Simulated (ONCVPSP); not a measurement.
**An ONCV potential for erbium, from input to tests**

Aim: build the potential from the settings below, then test how well it stands in for the atom: other configurations, scattering, ghost states and the plane-wave cutoff that it needs.

Method: ONCVPSP 4.0.1, PBE, scalar-relativistic.

### Step 1. Settings

The settings as typed:

* element: erbium (Er, Z = 68)
* type: optimised norm-conserving Vanderbilt (ONCV)
* frozen core: [Kr] 4d10
* valence charge: 22
* reference configuration: 4f12 5s2 5p6 6s1 6p1
* partial waves: 5s+6s: rc 2.05 bohr, ncon 4, nbas 9, qcut 4.9 1/bohr, 2 projectors; 5p+6p: rc 2.65 bohr, ncon 4, nbas 8, qcut 4.7 1/bohr, 2 projectors; d scattering state at 0.05 Ha: rc 2.35 bohr, ncon 4, nbas 9, qcut 4.8 1/bohr, 2 projectors, debl 3.6 Ha; 4f: rc 1.00 bohr, ncon 3, nbas 8, qcut 14.5 1/bohr, 2 projectors, debl 1.1 Ha
* local potential: polynomial inside 0.80 bohr (lpopt 5, dvloc0 0 Ha)
* core correction: polynomial model core, fcfact 0.6

An earlier all-electron run gives the scale for the radii.

All-electron outer shells of the reference configuration (PBE, scalar-relativistic, ld1.x):

```json
{"shell": "4d", "level (eV)": "-166.85", "outermost node (bohr)": "0.25", "outermost maximum (bohr)": "0.51"}
{"shell": "5s", "level (eV)": "-53.42", "outermost node (bohr)": "0.60", "outermost maximum (bohr)": "1.11"}
{"shell": "5p", "level (eV)": "-27.93", "outermost node (bohr)": "0.65", "outermost maximum (bohr)": "1.28"}
{"shell": "6s", "level (eV)": "-4.68", "outermost node (bohr)": "1.51", "outermost maximum (bohr)": "3.30"}
{"shell": "4f", "level (eV)": "-4.64", "outermost node (bohr)": "–", "outermost maximum (bohr)": "0.51"}
{"shell": "5d", "level (eV)": "-1.97", "outermost node (bohr)": "0.73", "outermost maximum (bohr)": "2.02"}
{"shell": "6p", "level (eV)": "-1.79", "outermost node (bohr)": "1.86", "outermost maximum (bohr)": "4.62"}
```

### Step 2. Generating the potential

File Er.dat:

```
# ATOM AND REFERENCE CONFIGURATION
# atsym  z   nc   nv     iexc    psfile
  Er 68.00    9    5        4      upf
#
#   n    l    f
    1    0    2.00
    2    0    2.00
    2    1    6.00
    3    0    2.00
    3    1    6.00
    3    2   10.00
    4    0    2.00
    4    1    6.00
    4    2   10.00
    4    3   12.00
    5    0    2.00
    5    1    6.00
    6    0    1.00
    6    1    1.00
#
# PSEUDOPOTENTIAL AND OPTIMIZATION
# lmax
    3
#
#   l,   rc,      ep,       ncon, nbas, qcut
    0    2.05    0.00    4    9    4.90
    1    2.65    0.00    4    8    4.70
    2    2.35    0.05    4    9    4.80
    3    1.00    0.00    3    8   14.50
#
# LOCAL POTENTIAL
# lloc, lpopt,  rc(5),   dvloc0
    4    5    0.80    0.00
#
# VANDERBILT-KLEINMAN-BYLANDER PROJECTORs
# l, nproj, debl
    0    2    3.60
    1    2    2.90
    2    2    3.60
    3    2    1.10
#
# MODEL CORE CHARGE
# icmod, fcfact, rcfact
    1    0.60    0.00
#
# LOG DERIVATIVE ANALYSIS
# epsh1, epsh2, depsh
   -3.00    5.00    0.02
#
# OUTPUT GRID
# rlmax, drl
    6.00    0.01
#
# TEST CONFIGURATIONS
# ncnf
    4
# nvcnf
#   n    l    f
    5
    4    3   12.00
    5    0    2.00
    5    1    6.00
    6    0    2.00
    6    1    0.00
#
    5
    4    3   12.00
    5    0    2.00
    5    1    6.00
    6    0    1.00
    6    1    0.00
#
    5
    4    3   12.00
    5    0    2.00
    5    1    6.00
    6    0    0.00
    6    1    0.00
#
    5
    4    3   11.00
    5    0    2.00
    5    1    6.00
    6    0    2.00
    6    1    0.00
#
```

On the command line:

```console
oncvpsp.x < Er.dat > Er.out
```

What the program wrote to Er.out (without the consistency checks and plot data):

```text
ONCVPSP  (Optimized Norm-Conservinng Vanderbilt PSeudopotential)
scalar-relativistic version 4.0.1

#   n    l    f        energy (Ha)
    1    0    2.00    -2.1086255E+03
    2    0    2.00    -3.5428283E+02
    2    1    6.00    -3.1332597E+02
    3    0    2.00    -7.9422930E+01
    3    1    6.00    -6.6966544E+01
    3    2   10.00    -5.1386864E+01
    4    0    2.00    -1.5710159E+01
    4    1    6.00    -1.1614639E+01
    4    2   10.00    -6.1315112E+00
    4    3   12.00    -1.7065701E-01
    5    0    2.00    -1.9632691E+00
    5    1    6.00    -1.0264695E+00
    6    0    1.00    -1.7205222E-01
    6    1    1.00    -6.5832549E-02

Reference configufation results
  iterations    37
  all-electron total energy (Ha)   -1.30862664D+04

Begin loop to  construct optimized pseudo wave functions
and semi-local pseudopoentials for all angular momenta

Calculating optimized projector #   1

 for l=   0

    Fraction of norm inside rc  0.953315
    Optimizing pswf for qcut=   4.90 a_B^-1,  ecut=  12.02 Ha
    Residual kinetic energy error=  7.49D-05 Ha

    Energy error per electron        Cutoff
         Ha          eV             Ha
         0.01000     0.27211        3.91
         0.00100     0.02721        8.98
         0.00010     0.00272       11.90
         0.00001     0.00027       51.59

Calculating optimized projector #   2

 for l=   0

    Fraction of norm inside rc  0.055843
    Optimizing pswf for qcut=   4.90 a_B^-1,  ecut=  12.02 Ha
    Residual kinetic energy error=  6.52D-05 Ha

    Energy error per electron        Cutoff
         Ha          eV             Ha
         0.01000     0.27211        2.75
         0.00100     0.02721        8.26
         0.00010     0.00272       11.54
         0.00001     0.00027       30.41

Calculating optimized projector #   1

 for l=   1

    Fraction of norm inside rc  0.965835
    Optimizing pswf for qcut=   4.71 a_B^-1,  ecut=  11.08 Ha
    Residual kinetic energy error=  4.46D-06 Ha

    Energy error per electron        Cutoff
         Ha          eV             Ha
         0.01000     0.27211        6.14
         0.00100     0.02721        8.01
         0.00010     0.00272        9.32
         0.00001     0.00027       11.17

Calculating optimized projector #   2

 for l=   1

    Fraction of norm inside rc  0.041075
    Optimizing pswf for qcut=   4.71 a_B^-1,  ecut=  11.08 Ha
    Residual kinetic energy error=  3.58D-07 Ha

    Energy error per electron        Cutoff
         Ha          eV             Ha
         0.01000     0.27211        3.79
         0.00100     0.02721        6.02
         0.00010     0.00272        7.82
         0.00001     0.00027        9.23

WARNING wellstate: moderately localized bound state found for n= 5 l=  2
WARNING scattering state with energy  0.05000000
WARNING will be used for the first projector

   Wellstate for l =  2  n =  6
     eigenvalue =   0.0500
     asymptotic potential =   0.5500
     half-point radius = 21.1232

   Wellstate for l =  2  n =  8
     eigenvalue =   3.6500
     asymptotic potential =   4.1500
     half-point radius =  4.1583

Calculating optimized projector #   1

 for l=   2

    Fraction of norm inside rc  0.084141
    Optimizing pswf for qcut=   4.81 a_B^-1,  ecut=  11.55 Ha
    Residual kinetic energy error=  7.88D-06 Ha

    Energy error per electron        Cutoff
         Ha          eV             Ha
         0.01000     0.27211        4.55
         0.00100     0.02721        7.23
         0.00010     0.00272        9.41
         0.00001     0.00027       11.68

Calculating optimized projector #   2

 for l=   2

    Fraction of norm inside rc  0.167447
    Optimizing pswf for qcut=   4.81 a_B^-1,  ecut=  11.55 Ha
    Residual kinetic energy error=  1.80D-03 Ha

    Energy error per electron        Cutoff
         Ha          eV             Ha
         0.01000     0.27211        9.35
         0.00100     0.02721       12.52
         0.00010     0.00272       35.02
         0.00001     0.00027       67.64

   Wellstate for l =  3  n =  5
     eigenvalue =   0.9293
     asymptotic potential =   1.4293
     half-point radius =  3.7487

Calculating optimized projector #   1

 for l=   3

    Fraction of norm inside rc  0.739903
    Optimizing pswf for qcut=  14.49 a_B^-1,  ecut= 104.99 Ha
    Residual kinetic energy error=  5.37D-04 Ha

    Energy error per electron        Cutoff
         Ha          eV             Ha
         0.01000     0.27211       89.48
         0.00100     0.02721      101.39
         0.00010     0.00272      309.59

Calculating optimized projector #   2

 for l=   3

    Fraction of norm inside rc  0.046339
    Optimizing pswf for qcut=  14.49 a_B^-1,  ecut= 104.99 Ha
    Residual kinetic energy error=  7.21D-05 Ha

    Energy error per electron        Cutoff
         Ha          eV             Ha
         0.01000     0.27211       77.53
         0.00100     0.02721       92.12
         0.00010     0.00272      103.42
         0.00001     0.00027      177.70

Construct Vanderbilt / Kleinmman-Bylander projectors

B matrix Hermiticity error, ll=   0
   1   2    1.5693E-04

  Orthonormal projector coefficients  2.1441E+01  1.3294E+00

B matrix Hermiticity error, ll=   1
   1   2    4.5468E-05

  Orthonormal projector coefficients  1.3755E+01  6.9907E-01

B matrix Hermiticity error, ll=   2
   1   2   -7.0150E-05

  Orthonormal projector coefficients  1.2918E+01  1.4169E+00

B matrix Hermiticity error, ll=   3
   1   2    2.2222E-04

  Orthonormal projector coefficients -1.7076E+01 -7.0306E+00

Model core correction analysis
  based on d2Exc/dn_idn_j

d2excae - all-electron derivatives

   -1.945445D-02   -1.205765D-02   -9.017026D-03   -9.405758D-04
   -3.416307D-04
   -1.205440D-02   -2.602606D-02   -2.261344D-02   -1.481227D-03
   -7.056072D-04
   -9.012360D-03   -2.262217D-02   -2.320836D-02   -2.143638D-03
   -6.242582D-04
   -9.958607D-04   -1.585357D-03   -2.455978D-03   -1.777327D-03
   -2.002611D-04
   -3.617223D-04   -7.381068D-04   -7.298592D-04   -2.977509D-04
   -5.055292D-05

d2excps - pseudofunction derivatives with no core correction

   -3.756296D-02   -2.022980D-02   -1.237985D-02   -1.523324D-03
   -5.216892D-04
   -2.022694D-02   -2.348469D-02   -2.125085D-02   -1.408128D-03
   -6.626051D-04
   -1.237527D-02   -2.125949D-02   -2.304156D-02   -2.108733D-03
   -6.223216D-04
   -1.578597D-03   -1.512260D-03   -2.421260D-03   -1.765899D-03
   -1.959825D-04
   -5.417717D-04   -6.951199D-04   -7.279869D-04   -2.935607D-04
   -5.027627D-05

rms 2nd derivative error    4.450038E-03

Polynomial model core charge

d2excps - pseudofunction derivatives with core correction

   -2.219909D-02   -1.433019D-02   -1.022741D-02   -1.056367D-03
   -4.006028D-04
   -1.432706D-02   -2.030631D-02   -1.955748D-02   -1.188188D-03
   -5.742552D-04
   -1.022279D-02   -1.956610D-02   -2.200190D-02   -2.000749D-03
   -5.703019D-04
   -1.111563D-03   -1.292261D-03   -2.312943D-03   -1.746742D-03
   -1.899239D-04
   -4.206596D-04   -6.067313D-04   -6.758526D-04   -2.873995D-04
   -4.754849D-05

rms 2nd derivative error    1.719651E-03

Pseudoatom total energy -191.148764

Diagnostic tests using Vanderbilt-Kleinman-Bylander pseudopotentials
  1 or more projectors used as specified by nproj input data

   l    rcore       rmatch      e in        delta e   norm test  slope test

   0   2.0503532   2.1126064  -1.9632691   0.0000014   1.0001585   1.0001510
   0   2.0503532   2.1126064  -0.1720522   0.0000016   1.0000259   1.0000212

   1   2.6518066   2.7323212  -1.0264695   0.0000051   1.0001658   1.0001661
   1   2.6518066   2.7323212  -0.0658325   0.0000006   1.0000159   1.0000113

   2   2.3527850   2.4242206   0.0500000   0.0000008   1.0000410   1.0000410
   2   2.3527850   2.4242206   3.6500000   0.0000442   1.0001867   1.0001867

   3   1.0001635   1.0305306  -0.1706570  -0.0004165   1.0002259   0.9998030
   3   1.0001635   1.0305306   0.9293430  -0.0001218   1.0005087   1.0005087

 Testing for bound ghosts
   n   l    E NL Schr. Eq   E Basis Diag.   E Cutoff

       0                      -10.899592     83.47  WARNING - GHOST(-)
   1   0       -1.963268       -1.963263     83.47
   2   0       -0.172051       -0.133388     83.47

       1                       -1.386897     43.36  WARNING - GHOST(-)
   2   1       -1.026464       -1.026434     43.36
   3   1       -0.065832       -0.034890     43.36

   3   2       -0.072489       -0.062353     80.07

   4   3       -0.171073       -0.160540    388.52

 Testing for highly-localized positive-energy ghosts
       l    <radius>/rc     E Basis Diag.   E Cutoff

       2        0.406924       10.310184     80.07  WARNING - GHOST(+)

Test configuration 0

   n   l     f        eae           eps        diff
   1   0  2.0000-2108.62550894
   2   0  2.0000 -354.28282837
   2   1  6.0000 -313.32596678
   3   0  2.0000  -79.42293006
   3   1  6.0000  -66.96654445
   3   2 10.0000  -51.38686400
   4   0  2.0000  -15.71015886
   4   1  6.0000  -11.61463885
   4   2 10.0000   -6.13151116
   4   3 12.0000   -0.17065701   -0.17107350   -4.16D-04
   5   0  2.0000   -1.96326906   -1.96326764    1.43D-06
   5   1  6.0000   -1.02646948   -1.02646441    5.07D-06
   6   0  1.0000   -0.17205222   -0.17205064    1.58D-06
   6   1  1.0000   -0.06583255   -0.06583191    6.41D-07

    Total energies and differences
      AE_ref= -1.30862664D+04  AE_tst= -1.30862664D+04  dif=  0.00D+00
      PS_ref= -1.91148764D+02  PS_tst= -1.91148764D+02  dif= -6.31D-12
      PSP excitation error=  6.31D-12

Test configuration 1

   n   l     f        eae           eps        diff
   1   0  2.0000-2108.56997619
   2   0  2.0000 -354.22780503
   2   1  6.0000 -313.27089243
   3   0  2.0000  -79.36861949
   3   1  6.0000  -66.91222212
   3   2 10.0000  -51.33246577
   4   0  2.0000  -15.65544984
   4   1  6.0000  -11.55980146
   4   2 10.0000   -6.07649350
   4   3 12.0000   -0.11525825   -0.11530951   -5.13D-05
   5   0  2.0000   -1.90586348   -1.90629275   -4.29D-04
   5   1  6.0000   -0.96958197   -0.96990295   -3.21D-04
   6   0  2.0000   -0.14079523   -0.14082094   -2.57D-05

    Total energies and differences
      AE_ref= -1.30862664D+04  AE_tst= -1.30863697D+04  dif= -1.03D-01
      PS_ref= -1.91148764D+02  PS_tst= -1.91251509D+02  dif= -1.03D-01
      PSP excitation error= -4.73D-04

Test configuration 2

   n   l     f        eae           eps        diff
   1   0  2.0000-2108.81267531
   2   0  2.0000 -354.46951302
   2   1  6.0000 -313.51273759
   3   0  2.0000  -79.60899947
   3   1  6.0000  -67.15262835
   3   2 10.0000  -51.57299506
   4   0  2.0000  -15.89635261
   4   1  6.0000  -11.80091098
   4   2 10.0000   -6.31788778
   4   3 12.0000   -0.35717250   -0.35748078   -3.08D-04
   5   0  2.0000   -2.15041542   -2.15036307    5.24D-05
   5   1  6.0000   -1.21359491   -1.21373736   -1.42D-04
   6   0  1.0000   -0.33288333   -0.33286594    1.74D-05

    Total energies and differences
      AE_ref= -1.30862664D+04  AE_tst= -1.30861342D+04  dif=  1.32D-01
      PS_ref= -1.91148764D+02  PS_tst= -1.91016842D+02  dif=  1.32D-01
      PSP excitation error=  3.47D-04

Test configuration 3

   n   l     f        eae           eps        diff
   1   0  2.0000-2109.09845160
   2   0  2.0000 -354.75338343
   2   1  6.0000 -313.79680787
   3   0  2.0000  -79.89071923
   3   1  6.0000  -67.43438579
   3   2 10.0000  -51.85494456
   4   0  2.0000  -16.17887930
   4   1  6.0000  -12.08374539
   4   2 10.0000   -6.60113079
   4   3 12.0000   -0.64079225   -0.64175119   -9.59D-04
   5   0  2.0000   -2.43733298   -2.43667073    6.62D-04
   5   1  6.0000   -1.49837170   -1.49823856    1.33D-04

    Total energies and differences
      AE_ref= -1.30862664D+04  AE_tst= -1.30856947D+04  dif=  5.72D-01
      PS_ref= -1.91148764D+02  PS_tst= -1.90577404D+02  dif=  5.71D-01
      PSP excitation error=  4.16D-04

Test configuration 4

   n   l     f        eae           eps        diff
   1   0  2.0000-2109.13807563
   2   0  2.0000 -354.81598283
   2   1  6.0000 -313.85651283
   3   0  2.0000  -79.98170150
   3   1  6.0000  -67.52484140
   3   2 10.0000  -51.94286064
   4   0  2.0000  -16.25878244
   4   1  6.0000  -12.15842428
   4   2 10.0000   -6.66771537
   4   3 11.0000   -0.67228400   -0.66937635    2.91D-03
   5   0  2.0000   -2.38391987   -2.39564567   -1.17D-02
   5   1  6.0000   -1.41265196   -1.41189233    7.60D-04
   6   0  2.0000   -0.39274907   -0.39338915   -6.40D-04

    Total energies and differences
      AE_ref= -1.30862664D+04  AE_tst= -1.30859861D+04  dif=  2.80D-01
      PS_ref= -1.91148764D+02  PS_tst= -1.90871657D+02  dif=  2.77D-01
      PSP excitation error=  3.28D-03
```

Run time: 6.7 s. Hardware: 1 thread, shared host.

All-electron and pseudo partial waves u(r) = r·R(r), from the program's wave files:

```tsv
r (bohr)	4f AE	4f PS
0.132	0.2053	0.0208
0.265	0.7337	0.2503
0.398	1.0525	0.7776
0.530	1.1166	1.2343
0.663	1.0475	1.2761
0.795	0.9328	1.0367
0.928	0.8115	0.8184
1.060	0.7006	0.7005
1.193	0.6028	0.6026
1.325	0.5194	0.5193
1.458	0.4480	0.4478
1.590	0.3879	0.3877
1.723	0.3365	0.3364
1.855	0.2933	0.2931
1.988	0.2562	0.2560
2.120	0.2247	0.2246
2.252	0.1978	0.1977
2.385	0.1746	0.1744
2.518	0.1545	0.1544
2.650	0.1373	0.1371
2.782	0.1223	0.1222
2.915	0.1092	0.1091
3.048	0.0977	0.0976
3.180	0.0878	0.0877
3.312	0.0790	0.0789
3.445	0.0713	0.0712
```

Densities times 4π (e/bohr³); a dash where the program caps the true core:

```tsv
r (bohr)	pseudo valence	true core	model core
0.132	3.699	–	240.4
0.398	50.41	250.9	178.3
0.663	50.35	62.7	58.01
0.928	15.14	7.395	7.395
1.193	7.523	0.7889	0.7889
1.458	3.889	0.08678	0.08678
1.723	1.893	0.01002	0.01002
1.988	0.8748	0.001205	0.001205
2.252	0.412	0.0001506	0.0001506
2.518	0.2099	1.898e-05	1.898e-05
2.782	0.1215	2.496e-06	2.496e-06
3.048	0.07979	3e-07	3e-07
3.312	0.05842	0	0
```

### Step 3. Transferability, from the output's test configurations

4 tests are set aside: for configurations with 4f electrons this program's all-electron energy can differ from that of ld1.x by tens of meV, so the printed difference can't be read as the potential's error alone.

### Step 4. Does it scatter like the atom?

Taken from the files of the generation run. The phase is arctan(r·R′/R) of the radial function R, unwrapped, with energies in Ha. A pole is an energy at which the radial function vanishes at the test radius. The pseudo phase is shifted by a multiple of π to meet the all-electron one at the reference energy. Levels narrower than the energy grid can be missing from the poles. Where the grid stepped over a known ghost or core level, its pole and its step of π were put in at the level's energy. The last column is the largest difference on the grid between −0.5 and +0.5 Ha.

```tsv
channel	radius (bohr)	reference (Ha)	poles AE	poles PS	window around the reference with phases within 0.05 rad (Ha)	largest difference near zero (rad)
s	2.08	-0.17	-1.70, 4.28	-1.70, 3.91	below 4.6	0.001
p	2.68	-0.07	-0.92, 2.34	-1.39, -0.92, 2.33	-1.4 to 3.8	0.000
d	2.38	0.05	0.74	0.74	the whole range	0.000
f	1.01	-0.17	1.43	1.43	the whole range	0.000
```

Phases (rad) along the scan:

```tsv
E (Ha)	s AE	s PS	f AE	f PS
-2.98	1.153	1.153	0.848	0.848
-2.54	0.844	0.844	0.714	0.713
-2.10	-1.037	-1.037	0.507	0.507
-1.66	-1.593	-1.593	0.184	0.184
-1.22	-1.742	-1.742	-0.265	-0.265
-0.78	-1.852	-1.852	-0.714	-0.715
-0.34	-1.988	-1.988	-1.040	-1.040
0.10	-2.232	-2.232	-1.251	-1.251
0.54	-2.802	-2.804	-1.392	-1.392
0.98	-3.714	-3.721	-1.492	-1.492
1.42	-4.203	-4.210	-1.570	-1.570
1.86	-4.409	-4.416	-1.634	-1.634
2.30	-4.517	-4.525	-1.690	-1.690
2.74	-4.584	-4.594	-1.743	-1.743
3.18	-4.631	-4.644	-1.794	-1.794
3.62	-4.668	-4.686	-1.848	-1.848
4.06	-4.699	-4.726	-1.906	-1.905
4.50	-4.726	-4.772	-1.972	-1.971
4.94	-4.753	-4.842	-2.050	-2.049
```

### Step 5. Plane-wave cutoff and ghosts

Read off the output, the cutoffs (Ha) at which the residual kinetic energy of the hardest occupied pseudo-wave falls to 1 and 0.1 mHa per electron: 101 Ha and 310 Ha.

The program's own ghost test: GHOST(-) flagged for s at -296.6 eV, p at -37.7 eV; GHOST(+) flagged for d at 280.6 eV.

Cutoff (Ha) at which the first wave of each channel reaches a given error (Ha per electron):

```tsv
error	s	p	d	f
1.0e-02	3.9	6.1	4.6	89.5
3.2e-03	7.4	7.0	6.0	95.2
1.0e-03	9.0	8.0	7.2	101.4
3.2e-04	10.5	8.7	8.4	135.1
1.0e-04	11.9	9.3	9.4	309.6
```

### Step 6. Results

| quantity | value |
| --- | --- |
| cutoffs for 1 and 0.1 mHa per electron, occupied waves | 101 Ha and 310 Ha |
| bound ghosts | s at -296.59 eV, p at -37.74 eV |
| GHOST(+) flags | d at 281 eV |
| largest miss of a reference level | 11 meV (4f) |
| largest phase difference near zero energy, channels read | 0.001 rad |
| rms error of d²Exc/dn², without and with the model core | 4.45 and 1.72 mHa |

**Reading.** A bound ghost (s, p) makes it unfit for use: electrons can fall into a state that the atom doesn't have. It counts as very hard, with 101 Ha needed at the looser tolerance. The tighter tolerance needs 310 Ha, and converged work needs a cutoff nearer that. At the looser tolerance the 4f wave is the slowest; 5s needs 9 Ha. Near zero energy the phases of the channels with partial waves agree within 0.001 rad. The pseudo curves have a pole with no partner nearby in the atom's: p at -1.39 Ha. The program also flags highly localised states, GHOST(+) (d).
